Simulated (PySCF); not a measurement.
# RhN₆H₁₈ (+3): ligand-field states

What do calculations give for the ligand-field states of RhN₆H₁₈ (+3)?

Programs: PySCF 2.14.0, with routines of our own; each step states its level. All values are computed. Atoms count from 0.

## (1) The starting structure

25 atoms, charge 3, states of the metal's open shell are computed; geometry from: model geometry, bond lengths from ionic radii.

## (2) Ligand-field states: state-averaged CASSCF

Job settings and geometry (Å):

```
{"job": {"kind": "lf", "basis": {"metal": "x2c-TZVPall", "ligand": "x2c-SVPall"}, "nevpt": true}, "charge": 3, "metal": "Rh", "open_shell": "d6"}
Rh     0.000000     0.000000     0.000000
N      0.000000     0.000000     2.095000
H      0.942357     0.000000     2.485337
H     -0.471179     0.816105     2.485337
H     -0.471179    -0.816105     2.485337
N      0.000000     0.000000    -2.095000
H     -0.942357     0.000000    -2.485337
H      0.471179     0.816105    -2.485337
H      0.471179    -0.816105    -2.485337
N      2.095000     0.000000     0.000000
H      2.485337     0.942357     0.000000
H      2.485337    -0.471179     0.816105
H      2.485337    -0.471179    -0.816105
N     -2.095000     0.000000     0.000000
H     -2.485337    -0.942357     0.000000
H     -2.485337     0.471179     0.816105
H     -2.485337     0.471179    -0.816105
N      0.000000     2.095000     0.000000
H      0.000000     2.485337     0.942357
H      0.816105     2.485337    -0.471179
H     -0.816105     2.485337    -0.471179
N     -0.000000    -2.095000     0.000000
H     -0.000000    -2.485337    -0.942357
H      0.816105    -2.485337     0.471179
H     -0.816105    -2.485337     0.471179
```

With the program's defaults for keys left out, this is: state-averaged CASSCF of the metal d shell, SC-NEVPT2 on the averaged canonical orbitals, state-interaction spin-orbit coupling.

On the command line:

```sh
OMP_NUM_THREADS=1 python lf_run.py task.json out
```

One launch serves the whole session: the jobs run in the order shown.

The log of the run:

```text
basis functions 237, electrons 102, active (6e, 5o)
stage 1: DIIS on the effective Fock matrix, level shift 0.30
cycle   1  E = -5115.3653534216  dE = -5.115e+03  max|g| = 1.844e+00
cycle   2  E = -5116.8530487232  dE = -1.488e+00  max|g| = 7.008e-01
cycle   3  E = -5116.0312054346  dE =  8.218e-01  max|g| = 5.821e-01
cycle   4  E = -5117.0376789022  dE = -1.006e+00  max|g| = 1.910e-01
cycle   5  E = -5117.1495527608  dE = -1.119e-01  max|g| = 2.937e-02
cycle   6  E = -5117.1529313133  dE = -3.379e-03  max|g| = 9.244e-03
cycle   7  E = -5117.1533754846  dE = -4.442e-04  max|g| = 6.082e-03
cycle   8  E = -5117.1535081532  dE = -1.327e-04  max|g| = 3.600e-03
cycle   9  E = -5117.1535501770  dE = -4.202e-05  max|g| = 1.868e-03
cycle  10  E = -5117.1535649846  dE = -1.481e-05  max|g| = 8.407e-04
cycle  11  E = -5117.1535673917  dE = -2.407e-06  max|g| = 5.394e-04
cycle  12  E = -5117.1535681674  dE = -7.757e-07  max|g| = 3.247e-04
cycle  13  E = -5117.1535683349  dE = -1.675e-07  max|g| = 1.832e-04
cycle  14  E = -5117.1535683831  dE = -4.826e-08  max|g| = 1.278e-04
cycle  15  E = -5117.1535684021  dE = -1.892e-08  max|g| = 7.773e-05
cycle  16  E = -5117.1535684085  dE = -6.460e-09  max|g| = 4.974e-05
cycle  17  E = -5117.1535684110  dE = -2.473e-09  max|g| = 2.902e-05
cycle  18  E = -5117.1535684120  dE = -9.695e-10  max|g| = 1.755e-05
cycle  19  E = -5117.1535684123  dE = -3.283e-10  max|g| = 1.087e-05
cycle  20  E = -5117.1535684124  dE = -1.137e-10  max|g| = 7.322e-06
converged average energy = -5117.1535684124

 mult deg   label        CASSCF/cm-1   NEVPT2/cm-1
   1   1   1Ag                 0.0           0.0
   3   1   3Ag             21620.9       32396.0
   3   2   3Eg             21726.1       32516.3
   3   1   3Ag             26831.8       36830.2
   3   2   3Eg             26935.3       36938.3
   1   1   1Ag             27451.1       37667.0
   1   2   1Eg             27552.8       37782.4
   1   1   1Ag             37389.9       45928.9
   1   2   1Eg             37469.0       46007.2
   5   1   5Ag             36207.0       57125.6
   5   2   5Eg             36458.7       57402.9
   3   2   3Eg             51177.8       69397.2
   3   1   3Ag             51259.7       69475.8
   3   1   3Ag             51665.8       70144.0
   3   2   3Eg             51821.9       70310.2
   3   2   3Eg             57031.0       73892.8
   3   1   3Ag             57061.1       73911.7
   3   2   3Eg             56058.1       74537.5
   3   1   3Ag             56285.5       74752.9
   3   2   3Eg             56243.5       74834.3
   1   1   1Ag             58634.9       76157.3
   1   2   1Eg             58810.2       76365.0
   1   2   1Eg             60138.3       77755.2
   1   1   1Ag             61441.3       79029.9
   1   1   1Ag             66244.7       82050.2
   1   2   1Eg             66309.5       82244.8
   1   1   1Ag             66346.9       82837.7
   1   2   1Eg             66482.1       82892.9
   1   1   1Ag             66951.2       83118.3
   3   1   3Ag             70037.6       83815.1
   3   2   3Eg             70199.6       84005.3
   3   1   3Ag             70612.5       88595.6
   1   2   1Eg             76060.4       90550.8
   1   2   1Eg             79636.9       93644.1
   1   1   1Ag             79779.1       93816.8
   5   2   5Eg             68409.2       94965.1
   1   2   1Eg             87607.1      104036.8
   3   2   3Eg             83661.5      107754.8
   1   1   1Ag             93307.8      110777.2
   3   1   3Ag             87363.8      111634.0
   3   2   3Eg             87485.6      111768.6
   3   2   3Eg             88263.9      112538.9
   3   1   3Ag             88405.2      112695.8
   3   1   3Ag             89104.9      113247.2
   3   2   3Eg             91827.6      114903.5
   3   1   3Ag             95715.2      116464.7
   1   2   1Eg             95367.1      117634.2
   1   1   1Ag             95489.3      117768.0
   1   1   1Ag             95245.4      118006.7
   1   1   1Ag             97845.7      120052.5
   1   2   1Eg             97993.4      120220.8
   1   2   1Eg            105815.2      121230.1
   1   1   1Ag            107462.4      122919.6
   3   1   3Ag            105620.9      126060.6
   3   2   3Eg            105791.9      126255.3
   3   2   3Eg            106470.5      126980.9
   3   1   3Ag            106561.1      127101.3
   1   2   1Eg            112860.1      131907.2
   1   1   1Ag            112971.5      132032.0
   1   1   1Ag            113299.0      134250.4

spin-orbit levels / cm-1
      0.00  x1  1Ag 0.99
  31927.67  x2  3Eg 0.51 3Ag 0.44
  32013.66  x1  3Ag 0.70 3Eg 0.28
  32061.09  x2  3Eg 0.87 3Ag 0.11
  32787.62  x2  3Eg 0.54 3Ag 0.40 3Eg 0.03
  32864.86  x1  3Eg 0.94
  33445.28  x1  3Eg 0.70 3Ag 0.29
  36110.20  x1  3Ag 0.50 3Eg 0.23 1Ag 0.22
  36198.37  x2  3Eg 0.58 1Eg 0.21 3Ag 0.16
  36791.53  x2  3Eg 0.61 3Ag 0.34 3Eg 0.03
  37519.75  x2  3Eg 0.55 3Ag 0.44
  37550.74  x1  3Eg 0.98
  37921.99  x1  3Eg 0.65 3Ag 0.35
  38345.31  x1  1Ag 0.76 3Ag 0.13 3Eg 0.11
  38445.86  x2  1Eg 0.77 3Eg 0.19 3Ag 0.03
  46062.24  x1  1Ag 0.99
  46140.36  x2  1Eg 0.99
  56497.62  x1  5Eg 0.51 5Ag 0.48
  56523.06  x2  5Eg 0.59 5Ag 0.40
  57121.75  x2  5Ag 0.78 5Eg 0.22
  57280.98  x2  5Eg 0.83 5Ag 0.17
  57323.71  x1  5Eg 0.99
  58093.48  x1  5Ag 0.51 5Eg 0.48
  58110.68  x2  5Eg 0.57 5Ag 0.42
  58160.49  x2  5Eg 0.77 5Ag 0.22
  58239.64  x1  5Eg 0.99
  58240.39  x1  5Eg 0.99
  69009.29  x2  3Eg 0.54 3Ag 0.23 3Eg 0.13
  69344.91  x1  3Eg 0.46 3Ag 0.41 3Eg 0.12
  69349.25  x2  3Eg 0.74 3Ag 0.09 3Eg 0.09
```

Run time: 74 s. Hardware: 1 thread of Arm Neoverse N1, shared host; peak memory 0.65 GiB.

Warnings kept with the result: strongly covalent, metal-shell active space is small for this complex.

In short:

```
             quantity      value
spin-orbit constant ζ  1209 cm⁻¹
```

Powder susceptibility:

```
T (K)  χT (cm³ K/mol)  μ(eff)
    2           0.000    0.03
    5           0.000    0.04
   10           0.001    0.06
   20           0.001    0.09
   30           0.002    0.11
   50           0.003    0.14
   75           0.004    0.17
  100           0.005    0.20
  150           0.008    0.25
  200           0.010    0.29
  250           0.013    0.32
  300           0.015    0.35
```

## (3) Ligand-field states: state-averaged CASSCF (bond length × 0.92)

Job settings and geometry (Å):

```
{"job": {"kind": "lf", "basis": {"metal": "x2c-TZVPall", "ligand": "x2c-SVPall"}, "nevpt": true, "reuse": true}, "charge": 3, "metal": "Rh", "open_shell": "d6"}
Rh     0.000000     0.000000     0.000000
N      0.000000     0.000000     1.927400
H      0.942357     0.000000     2.317737
H     -0.471179     0.816105     2.317737
H     -0.471179    -0.816105     2.317737
N      0.000000     0.000000    -1.927400
H     -0.942357     0.000000    -2.317737
H      0.471179     0.816105    -2.317737
H      0.471179    -0.816105    -2.317737
N      1.927400     0.000000     0.000000
H      2.317737     0.942357     0.000000
H      2.317737    -0.471179     0.816105
H      2.317737    -0.471179    -0.816105
N     -1.927400     0.000000     0.000000
H     -2.317737    -0.942357     0.000000
H     -2.317737     0.471179     0.816105
H     -2.317737     0.471179    -0.816105
N      0.000000     1.927400     0.000000
H      0.000000     2.317737     0.942357
H      0.816105     2.317737    -0.471179
H     -0.816105     2.317737    -0.471179
N     -0.000000    -1.927400     0.000000
H     -0.000000    -2.317737    -0.942357
H      0.816105    -2.317737     0.471179
H     -0.816105    -2.317737     0.471179
```

Method: state-averaged CASSCF of the metal d shell, SC-NEVPT2 on the averaged canonical orbitals, state-interaction spin-orbit coupling.

The log of the run:

```text
basis functions 237, electrons 102, active (6e, 5o)
start from the orbitals of the previous structure
stage 1: DIIS on the effective Fock matrix, level shift 0.30
cycle   1  E = -5102.4175589819  dE = -5.102e+03  max|g| = 2.366e+01
cycle   2  E = -5114.9485946243  dE = -1.253e+01  max|g| = 1.192e+00
cycle   3  E = -5116.3564539940  dE = -1.408e+00  max|g| = 6.023e-01
cycle   4  E = -5116.8559913793  dE = -4.995e-01  max|g| = 1.337e-01
cycle   5  E = -5116.8851783339  dE = -2.919e-02  max|g| = 3.501e-02
cycle   6  E = -5116.8868585735  dE = -1.680e-03  max|g| = 1.442e-02
cycle   7  E = -5116.8871703270  dE = -3.118e-04  max|g| = 6.126e-03
cycle   8  E = -5116.8872490096  dE = -7.868e-05  max|g| = 3.431e-03
cycle   9  E = -5116.8872691592  dE = -2.015e-05  max|g| = 1.803e-03
cycle  10  E = -5116.8872751998  dE = -6.041e-06  max|g| = 8.952e-04
cycle  11  E = -5116.8872764290  dE = -1.229e-06  max|g| = 4.598e-04
cycle  12  E = -5116.8872767147  dE = -2.856e-07  max|g| = 2.310e-04
cycle  13  E = -5116.8872767657  dE = -5.100e-08  max|g| = 1.132e-04
cycle  14  E = -5116.8872767759  dE = -1.018e-08  max|g| = 5.540e-05
cycle  15  E = -5116.8872767780  dE = -2.152e-09  max|g| = 2.651e-05
cycle  16  E = -5116.8872767785  dE = -4.820e-10  max|g| = 1.253e-05
cycle  17  E = -5116.8872767786  dE = -1.128e-10  max|g| = 5.881e-06
converged average energy = -5116.8872767786

 mult deg   label        CASSCF/cm-1   NEVPT2/cm-1
   1   1   1Ag                 0.0           0.0
   3   1   3Ag             37727.0       47501.1
   3   2   3Eg             37911.3       47694.0
   3   1   3Ag             43144.6       51660.6
   3   2   3Eg             43326.5       51842.5
   1   1   1Ag             43044.6       52285.6
   1   2   1Eg             43225.5       52472.7
   1   1   1Ag             53194.0       60079.5
   1   2   1Eg             53322.6       60210.9
   5   1   5Ag             68321.1       87903.3
   5   2   5Eg             68764.3       88351.5
   3   2   3Eg             82800.1       99542.4
   3   1   3Ag             82962.7       99670.4
   3   1   3Ag             82860.9      100082.9
   3   2   3Eg             83183.1      100370.2
   3   2   3Eg             88220.4      103644.9
   3   1   3Ag             88297.7      103680.6
   3   2   3Eg             87369.1      104439.8
   3   2   3Eg             87690.2      104669.4
   3   1   3Ag             87883.9      104811.9
   1   1   1Ag             89301.1      105666.4
   1   2   1Eg             89637.7      106012.9
   1   2   1Eg             91380.2      107500.4
   1   1   1Ag             92615.1      108707.5
   1   1   1Ag             97009.0      111340.3
   1   2   1Eg             97137.1      111480.7
   1   1   1Ag             97725.9      112231.1
   1   1   1Ag             98273.8      112511.6
   1   2   1Eg             97952.7      112517.9
   3   1   3Ag            101399.3      112830.0
   3   2   3Eg            101702.7      113149.4
   3   1   3Ag            102797.4      118035.9
   1   2   1Eg            107198.9      119504.7
   1   2   1Eg            111422.2      122390.3
   1   1   1Ag            111677.3      122669.8
   1   2   1Eg            121797.2      132158.7
   1   1   1Ag            128722.0      138329.7
   5   2   5Eg            116091.0      140948.8
   3   2   3Eg            130349.7      152924.0
   3   1   3Ag            133869.0      156668.8
   3   2   3Eg            134073.3      156885.3
   3   2   3Eg            134787.7      157479.7
   3   1   3Ag            135026.8      157725.5
   3   1   3Ag            135789.5      158192.9
   3   2   3Eg            138220.0      159731.9
   3   1   3Ag            140401.6      160693.6
   1   2   1Eg            140985.1      162411.5
   1   1   1Ag            141222.1      162593.4
   1   1   1Ag            141197.9      162619.0
   1   1   1Ag            143479.6      164438.7
   1   2   1Eg            143733.1      164703.6
   1   2   1Eg            147693.0      165533.3
   1   1   1Ag            149562.9      167707.1
   3   1   3Ag            151210.0      169928.3
   3   2   3Eg            151503.4      170234.6
   3   2   3Eg            152270.8      170786.2
   3   1   3Ag            152428.7      170978.9
   1   2   1Eg            158102.2      175485.0
   1   1   1Ag            158292.3      175707.8
   1   1   1Ag            159655.5      177607.1

spin-orbit levels / cm-1
      0.00  x1  1Ag 1.00
  47088.71  x2  3Ag 0.52 3Eg 0.43
  47156.27  x1  3Ag 0.73 3Eg 0.25
  47237.58  x2  3Eg 0.90 3Ag 0.08
  47878.78  x2  3Eg 0.59 3Ag 0.36 3Eg 0.03
  47995.93  x1  3Eg 0.94
  48483.66  x1  3Eg 0.73 3Ag 0.26
  50997.52  x1  3Ag 0.49 1Ag 0.24 3Eg 0.21
  51139.62  x2  3Eg 0.54 1Eg 0.22 3Ag 0.19
  51676.64  x2  3Eg 0.58 3Ag 0.36 3Eg 0.03
  52306.28  x2  3Eg 0.59 3Ag 0.39
  52353.71  x1  3Eg 0.98
  52648.21  x1  3Eg 0.58 3Ag 0.39 1Ag 0.03
  52909.46  x1  1Ag 0.71 3Eg 0.20 3Ag 0.09
  53067.82  x2  1Eg 0.75 3Eg 0.22
  60196.69  x1  1Ag 0.99
  60327.65  x2  1Eg 0.99
  87313.07  x1  5Ag 0.54 5Eg 0.45
  87350.99  x2  5Eg 0.51 5Ag 0.48
  87848.19  x2  5Ag 0.83 5Eg 0.17
  88116.64  x2  5Eg 0.83 5Ag 0.16
  88190.83  x1  5Eg 1.00
  88842.58  x1  5Eg 0.54 5Ag 0.45
  88878.45  x2  5Eg 0.64 5Ag 0.35
  88963.38  x2  5Eg 0.83 5Ag 0.17
  89067.82  x2  5Eg 0.99
  99133.07  x2  3Eg 0.55 3Ag 0.23 3Eg 0.11
  99389.70  x1  3Eg 0.58 3Ag 0.31 3Eg 0.11
  99451.38  x2  3Eg 0.70 3Eg 0.13 3Ag 0.10
  99520.17  x1  3Eg 0.88 3Ag 0.08
```

Wall time 54 s (1 thread of Arm Neoverse N1, shared host); peak memory 0.65 GiB.

Warnings kept with the result: strongly covalent, metal-shell active space is small for this complex.

In short:

```
             quantity      value
spin-orbit constant ζ  1190 cm⁻¹
```

Powder susceptibility:

```
T (K)  χT (cm³ K/mol)  μ(eff)
    2           0.000    0.02
   20           0.001    0.07
  100           0.003    0.15
  300           0.008    0.26
```

## (4) Ligand-field states: state-averaged CASSCF (bond length × 0.95)

Job settings and geometry (Å):

```
{"job": {"kind": "lf", "basis": {"metal": "x2c-TZVPall", "ligand": "x2c-SVPall"}, "nevpt": true, "reuse": true}, "charge": 3, "metal": "Rh", "open_shell": "d6"}
Rh     0.000000     0.000000     0.000000
N      0.000000     0.000000     1.990300
H      0.942357     0.000000     2.380637
H     -0.471179     0.816105     2.380637
H     -0.471179    -0.816105     2.380637
N      0.000000     0.000000    -1.990300
H     -0.942357     0.000000    -2.380637
H      0.471179     0.816105    -2.380637
H      0.471179    -0.816105    -2.380637
N      1.990300     0.000000     0.000000
H      2.380637     0.942357     0.000000
H      2.380637    -0.471179     0.816105
H      2.380637    -0.471179    -0.816105
N     -1.990300     0.000000     0.000000
H     -2.380637    -0.942357     0.000000
H     -2.380637     0.471179     0.816105
H     -2.380637     0.471179    -0.816105
N      0.000000     1.990300     0.000000
H      0.000000     2.380637     0.942357
H      0.816105     2.380637    -0.471179
H     -0.816105     2.380637    -0.471179
N     -0.000000    -1.990300     0.000000
H     -0.000000    -2.380637    -0.942357
H      0.816105    -2.380637     0.471179
H     -0.816105    -2.380637     0.471179
```

Method: state-averaged CASSCF of the metal d shell, SC-NEVPT2 on the averaged canonical orbitals, state-interaction spin-orbit coupling.

The log of the run:

```text
basis functions 237, electrons 102, active (6e, 5o)
start from the orbitals of the previous structure
stage 1: DIIS on the effective Fock matrix, level shift 0.30
cycle   1  E = -5113.3810996786  dE = -5.113e+03  max|g| = 1.296e+01
cycle   2  E = -5116.8907254581  dE = -3.510e+00  max|g| = 3.636e-01
cycle   3  E = -5117.0019630650  dE = -1.112e-01  max|g| = 1.062e-01
cycle   4  E = -5117.0104952196  dE = -8.532e-03  max|g| = 4.628e-02
cycle   5  E = -5117.0135307639  dE = -3.036e-03  max|g| = 1.235e-02
cycle   6  E = -5117.0138670693  dE = -3.363e-04  max|g| = 7.690e-03
cycle   7  E = -5117.0139179290  dE = -5.086e-05  max|g| = 3.326e-03
cycle   8  E = -5117.0139300286  dE = -1.210e-05  max|g| = 1.510e-03
cycle   9  E = -5117.0139323491  dE = -2.320e-06  max|g| = 7.679e-04
cycle  10  E = -5117.0139328460  dE = -4.969e-07  max|g| = 3.742e-04
cycle  11  E = -5117.0139329646  dE = -1.187e-07  max|g| = 1.796e-04
cycle  12  E = -5117.0139329908  dE = -2.616e-08  max|g| = 8.188e-05
cycle  13  E = -5117.0139329964  dE = -5.577e-09  max|g| = 3.654e-05
cycle  14  E = -5117.0139329976  dE = -1.257e-09  max|g| = 1.761e-05
cycle  15  E = -5117.0139329979  dE = -2.792e-10  max|g| = 8.403e-06
converged average energy = -5117.0139329979

 mult deg   label        CASSCF/cm-1   NEVPT2/cm-1
   1   1   1Ag                 0.0           0.0
   3   1   3Ag             30899.1       41064.3
   3   2   3Eg             31052.6       41231.1
   3   1   3Ag             36265.6       45342.8
   3   2   3Eg             36416.8       45497.9
   1   1   1Ag             36426.0       46047.8
   1   2   1Eg             36575.9       46208.9
   1   1   1Ag             46555.8       54042.9
   1   2   1Eg             46666.2       54156.9
   5   1   5Ag             54672.1       74796.3
   5   2   5Eg             55039.3       75181.3
   3   2   3Eg             69384.6       86718.1
   3   1   3Ag             69512.7       86830.5
   3   1   3Ag             69611.8       87339.4
   3   2   3Eg             69863.4       87582.6
   3   2   3Eg             74969.3       90982.0
   3   1   3Ag             75026.8       91014.3
   3   2   3Eg             74088.3       91732.9
   3   2   3Eg             74345.6       91958.5
   3   1   3Ag             74492.0       92033.9
   1   1   1Ag             76261.6       93109.2
   1   2   1Eg             76532.5       93403.1
   1   2   1Eg             78127.3       94849.3
   1   1   1Ag             79390.8       96083.8
   1   1   1Ag             83951.9       98874.3
   1   2   1Eg             84062.7       99006.9
   1   1   1Ag             84457.9       99738.2
   1   2   1Eg             84641.3       99965.5
   1   1   1Ag             85015.5      100005.9
   3   1   3Ag             88153.3      100484.5
   3   2   3Eg             88399.6      100755.9
   3   1   3Ag             89327.3      105559.6
   1   2   1Eg             94051.8      107191.7
   1   2   1Eg             98075.4      110159.6
   1   1   1Ag             98286.2      110400.0
   1   2   1Eg            107837.1      120358.9
   5   2   5Eg             95846.7      121410.7
   1   1   1Ag            114484.5      126854.3
   3   2   3Eg            110528.1      133737.9
   3   1   3Ag            114102.7      137540.1
   3   2   3Eg            114274.6      137727.2
   3   2   3Eg            115026.1      138378.2
   3   1   3Ag            115227.2      138591.7
   3   1   3Ag            115973.0      139096.1
   3   2   3Eg            118520.1      140686.4
   3   1   3Ag            121233.0      141845.3
   1   2   1Eg            121537.5      143431.6
   1   1   1Ag            121716.0      143619.7
   1   1   1Ag            121673.2      143644.5
   1   1   1Ag            124073.3      145570.8
   1   2   1Eg            124286.2      145801.5
   1   2   1Eg            129374.1      146582.0
   1   1   1Ag            131092.2      148499.7
   3   1   3Ag            131828.1      151278.1
   3   2   3Eg            132073.3      151543.7
   3   2   3Eg            132838.5      152153.9
   3   1   3Ag            132971.1      152320.7
   1   2   1Eg            138879.0      156961.2
   1   1   1Ag            139038.9      157152.9
   1   1   1Ag            140127.5      159178.0

spin-orbit levels / cm-1
      0.00  x1  1Ag 1.00
  40631.33  x2  3Ag 0.49 3Eg 0.46
  40705.06  x1  3Ag 0.71 3Eg 0.27
  40773.75  x2  3Eg 0.89 3Ag 0.09
  41448.27  x2  3Eg 0.57 3Ag 0.37 3Eg 0.03
  41551.54  x1  3Eg 0.94
  42072.45  x1  3Eg 0.72 3Ag 0.27
  44659.56  x1  3Ag 0.50 1Ag 0.23 3Eg 0.22
  44782.25  x2  3Eg 0.55 1Eg 0.22 3Ag 0.18
  45338.58  x2  3Eg 0.59 3Ag 0.36 3Eg 0.03
  46004.59  x2  3Eg 0.58 3Ag 0.41
  46046.84  x1  3Eg 0.98
  46370.18  x1  3Eg 0.61 3Ag 0.37
  46688.21  x1  1Ag 0.74 3Eg 0.15 3Ag 0.11
  46826.86  x2  1Eg 0.76 3Eg 0.21 3Ag 0.03
  54166.21  x1  1Ag 0.99
  54279.90  x2  1Eg 0.99
  74188.88  x1  5Ag 0.52 5Eg 0.48
  74222.62  x2  5Eg 0.54 5Ag 0.45
  74756.91  x2  5Ag 0.81 5Eg 0.19
  74983.40  x2  5Eg 0.83 5Ag 0.16
  75046.39  x1  5Eg 1.00
  75741.79  x1  5Eg 0.52 5Ag 0.47
  75770.73  x2  5Eg 0.62 5Ag 0.38
  75843.51  x2  5Eg 0.81 5Ag 0.19
  75939.34  x1  5Eg 0.99
  75939.43  x1  5Eg 0.99
  86315.55  x2  3Eg 0.55 3Ag 0.23 3Eg 0.12
  86609.18  x1  3Eg 0.53 3Ag 0.35 3Eg 0.11
  86637.93  x2  3Eg 0.72 3Eg 0.11 3Ag 0.09
```

It took 52 s on 1 thread of Arm Neoverse N1, shared host; peak memory 0.65 GiB.

Warnings kept with the result: strongly covalent, metal-shell active space is small for this complex.

In short:

```
             quantity      value
spin-orbit constant ζ  1199 cm⁻¹
```

Powder susceptibility:

```
T (K)  χT (cm³ K/mol)  μ(eff)
    2           0.000    0.02
   20           0.001    0.07
  100           0.004    0.17
  300           0.011    0.29
```

(Continued in part 2 of 3.)
